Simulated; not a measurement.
What does this script print? It uses the Python package of the program (0.2.0).

`ip_ch3albno.py`
```python
"""Vertical ionisation energy and electron affinity of CH3AlBNO."""

import logging
import sys

import dft

logging.basicConfig(stream=sys.stdout, format="[%(levelname)s] %(message)s")
log = logging.getLogger("calc")
log.setLevel(logging.INFO)

BASIS_SET = "def2-SVPD"
XC = "pbe"


def energy_of(molecule, charge=0, unpaired=0):
    calc = (
        molecule.calculation()
        .basis(gaussian=BASIS_SET)
        .functional(XC)
    )
    if charge:
        calc = calc.charge(charge)
    if unpaired:
        calc = calc.spin("collinear", total=unpaired)
    return calc.run(threads=1, backend="cpu").report["free_energy_ev"]

GEOMETRY = """
B    -1.01410    1.24600   -0.04360
N    -0.06210    0.14960   -0.03950
Al    0.23760   -1.54820    0.40430
C     1.41650   -0.33070   -0.39030
O     2.47490   -0.10960   -0.90160
H    -2.14250    1.14840    0.39450
H    -0.73630    2.33670   -0.51600
H    -0.08180   -2.94930    1.03630
"""

molecule = dft.Crystal.molecule()
for line in GEOMETRY.strip().splitlines():
    symbol, *xyz = line.split()
    molecule = molecule.atom(symbol, [float(v) for v in xyz])

# total-energy differences at one geometry
parent = energy_of(molecule, 0, 0)
cation = energy_of(molecule, 1, 1)
log.info(f"E(N)   = {parent:.5f} eV")
log.info(f"E(N-1) = {cation:.5f} eV  (1 unpaired)")
log.info(f"vertical ionisation energy {cation - parent:.3f} eV")
anion = energy_of(molecule, -1, 1)
log.info(f"E(N+1) = {anion:.5f} eV  (1 unpaired)")
log.info(f"vertical electron affinity {parent - anion:.3f} eV" + ("" if anion < parent else " (unbound in this basis)"))
log.info(f"fundamental gap IP - EA = {cation + anion - 2 * parent:.3f} eV")
```

Output of `python ip_ch3albno.py`:
```text
[INFO] E(N)   = -11878.89532 eV
[INFO] E(N-1) = -11870.46274 eV  (1 unpaired)
[INFO] vertical ionisation energy 8.433 eV
[INFO] E(N+1) = -11879.77490 eV  (1 unpaired)
[INFO] vertical electron affinity 0.880 eV
[INFO] fundamental gap IP - EA = 7.553 eV
```

At this unrelaxed geometry removing an electron costs 8.43 eV and adding one releases 0.88 eV.

Notes:
- Total energies depend on the basis set; only differences at equal settings carry meaning.
- The geometry is a force-field or estimated start, not a minimum of this method, and the basis set is short of its limit. All parts are taken at fixed geometry, without zero-point energy. At an unrelaxed start these energies can be a whole eV from those at the minimum, and a small affinity can change sign.
- Wall time of the script: 14 s on 1 thread of Intel(R) Xeon(R) Platinum 8488C (Sapphire Rapids), with other jobs on the host, peak memory 0.3 GiB.

(Lines on the test bed's own set-up are left out of the output.)
